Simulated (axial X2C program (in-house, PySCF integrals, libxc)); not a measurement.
# FlO⁺: EOM-EA-CCSD levels

Wanted for FlO⁺: EOM-EA-CCSD levels, at the two-component level.

Computed with an in-house X2C program for linear molecules on PySCF integrals. Level: two-component X2C with atomic mean-field terms, Fl dyall-acv3z, O dyall-av3z.

All values are calculated.

### Step 1. Input

Contents of task.json:

```json
{"zs": [114, 8], "q": 1, "bas": ["dyall-acv3z", "dyall-av3z"], "r0": 2.0, "eom": "ea", "thr": -2.0, "nmax": 92, "grid": [1, 0.96, 1.045, 0.92, 1.09, 1.15]}
```

Keys: zs atomic numbers; q charge; bas basis sets; r0 starting distance in Å; eom kind of EOM run; thr threshold in hartree for freezing inner shells (an s shell follows its p shell); nmax most natural virtual spinors; grid distances as factors.

Started as:

```console
python soeom_b.py task.json out
```

Nuclei are Gaussian, cores are contracted, and the Gaunt term is on.

### Step 2. EOM-EA-CCSD at 2.198 Å

The scan is centred on the PBE0 minimum at charge 1, found in a step that isn't shown, not on the typed r0.

Reference: the closed shell FlO²⁺ (its largest doubles pass 0.3, so it is a poor reference, and states led by higher excitations, spin-orbit partners among them, may be missing); 18 electrons correlated and 102 frozen, 90 virtual spinors; roots sought by Ω: 1/2: 5, 3/2: 4, 5/2: 2, 7/2: 1.

Output:

```text
two-component X2C + atomic mean field  HF
basis functions 252  fitting functions 1265  grid points 5079
iter        total energy     max residual
   1     -49697.495032136     2.70e+00
   2     -49697.554046930     2.09e-02
   3     -49697.555827127     2.19e-03
   4     -49697.556157742     1.43e-03
   5     -49697.556233819     1.13e-03
   6     -49697.556302288     6.75e-04
   7     -49697.556326956     4.98e-04
   8     -49697.556350199     4.09e-04
   9     -49697.556383001     2.74e-04
  10     -49697.556411382     7.77e-05
  11     -49697.556413887     1.35e-05
  12     -49697.556413951     3.55e-06
  13     -49697.556413954     8.62e-07
  14     -49697.556413954     2.13e-07
converged
one-electron -66941.74561421  Coulomb 17832.05471638  exact exchange -740.83817356  xc functional 0.00000000  nuclear repulsion 219.56761436  atomic mean-field constant -66.59495693
correlated 18  virtual 282  natural virtual 90  E(MP2) -0.607066268  MP2 remainder -0.119972884
iter   CCSD correlation   residual
   1     -0.471641051   1.62e-01
   2     -0.488807580   1.01e-01
   3     -0.499313932   7.91e-02
   4     -0.505163211   5.77e-02
   5     -0.510531974   3.72e-02
   6     -0.512085114   1.83e-02
   7     -0.512719071   1.30e-02
   8     -0.513163218   1.04e-02
   9     -0.513189585   8.24e-03
  10     -0.513521071   6.31e-03
  11     -0.513705085   4.95e-03
  12     -0.513849277   3.92e-03
  13     -0.513962219   3.38e-03
  14     -0.514034769   2.81e-03
  15     -0.514094461   2.13e-03
  16     -0.514166563   1.42e-03
  17     -0.514226593   9.49e-04
  18     -0.514285422   5.83e-04
  19     -0.514317145   3.54e-04
  20     -0.514341635   2.29e-04
  21     -0.514354147   1.35e-04
  22     -0.514360845   8.18e-05
  23     -0.514364752   5.49e-05
  24     -0.514366326   3.93e-05
  25     -0.514367157   3.42e-05
  26     -0.514367567   3.16e-05
  27     -0.514367793   2.96e-05
  28     -0.514367920   2.73e-05
  29     -0.514367453   2.36e-05
  30     -0.514366816   1.92e-05
  31     -0.514365824   1.52e-05
  32     -0.514364766   1.15e-05
  33     -0.514364000   8.07e-06
  34     -0.514363364   5.58e-06
  35     -0.514363041   3.55e-06
  36     -0.514362900   2.10e-06
  37     -0.514362825   1.49e-06
  38     -0.514362799   1.17e-06
  39     -0.514362769   9.91e-07
  40     -0.514362753   8.55e-07
(T) -0.021078974  T1 0.0340  D1 0.0983  max T2 0.391
EOM-EA-CCSD roots
2*Omega      energy/Eh   energy/eV  one-particle weight
    1      -0.60241398    -16.3925      0.791
    1      -0.55424951    -15.0819      0.961
    1      -0.46154112    -12.5592      0.005
    1      -0.44531937    -12.1178      0.021
    1      -0.41807494    -11.3764      0.011
    3      -0.46479696    -12.6478      0.000
    3      -0.43623850    -11.8707      0.038
    3      -0.41074643    -11.1770      0.108
    3      -0.30858503     -8.3970      0.000
    5      -0.40913892    -11.1332      0.000
    5      -0.33056939     -8.9953      0.000
    7      -0.27567928     -7.5016      0.000
```

T1 in the output is the amplitude norm over the root of the electron number; divide by √2 for the Lee–Taylor value.

| Ω | binding energy (eV) | above lowest (cm⁻¹) | spinor | weight |
| --- | --- | --- | --- | --- |
| 1/2 | 16.393 | 0 | 68% O pπ, 20% O pσ | 0.79 |
| 1/2 | 15.082 | 10570 | 70% Fl pπ, 15% Fl pσ | 0.96 |

It took 83 s on 1 thread of Arm Neoverse N1, shared host; peak memory 1.2 GiB.

### Step 3. EOM-EA-CCSD at 2.110 Å

| Ω | binding energy (eV) | above lowest (cm⁻¹) | spinor | weight |
| --- | --- | --- | --- | --- |
| 1/2 | 16.825 | 0 | 64% O pπ, 23% O pσ | 0.82 |
| 1/2 | 14.966 | 15000 | 71% Fl pπ, 12% Fl pσ | 0.96 |

Wall time 81 s (1 thread of Arm Neoverse N1, shared host); peak memory 1.3 GiB.

### Step 4. EOM-EA-CCSD at 2.297 Å

| Ω | binding energy (eV) | above lowest (cm⁻¹) | spinor | weight |
| --- | --- | --- | --- | --- |
| 1/2 | 15.916 | 0 | 72% O pπ, 17% O pσ | 0.76 |
| 1/2 | 15.214 | 5660 | 65% Fl pπ, 18% Fl pσ, 8% O pπ | 0.95 |

Wall time 85 s (1 thread of Arm Neoverse N1, shared host); peak memory 1.3 GiB.

### Step 5. EOM-EA-CCSD at 2.022 Å

| Ω | binding energy (eV) | above lowest (cm⁻¹) | spinor | weight |
| --- | --- | --- | --- | --- |
| 1/2 | 17.248 | 0 | 58% O pπ, 26% O pσ, 6% Fl pσ | 0.84 |
| 1/2 | 14.838 | 19440 | 72% Fl pπ, 9% Fl pσ | 0.95 |
| 3/2 | 11.078 | 49770 | 85% Fl pπ, 9% O pπ | 0.89 |

Wall time 75 s (1 thread of Arm Neoverse N1, shared host); peak memory 1.3 GiB.

### Step 6. EOM-EA-CCSD at 2.528 Å

| Ω | binding energy (eV) | above lowest (cm⁻¹) | spinor | weight |
| --- | --- | --- | --- | --- |
| 1/2 | 15.376 | 0 | 65% Fl pπ, 12% Fl pσ, 10% O pπ | 0.93 |
| 1/2 | 15.083 | 2360 | 58% O pπ, 21% Fl pπ, 17% O pσ | 0.72 |
| 3/2 | 11.243 | 33340 | 93% Fl pπ | 0.65 |

Run time: 88 s. Hardware: 1 thread of Arm Neoverse N1, shared host; peak memory 1.3 GiB.

### Step 7. What came out

| quantity | value |
| --- | --- |
| lowest root at 2.198 Å | Ω = 1/2, 16.393 eV |
| next root with a one-particle weight over 0.6 | Ω = 1/2, about 10570 cm⁻¹ higher |
| T1 of the reference | 0.024 |

The added electron is bound by 16.39 eV in a spinor of 68% O pπ, 20% O pσ. With a reference this poor (T1 or doubles large) the levels aren't secure even in their order; roots led by higher excitations are left out, as are roots with a one-particle weight under 0.6, so the list is incomplete, and low states of that kind can be missing. T1 or the largest double amplitude of the reference is raised, which lowers the reliability.
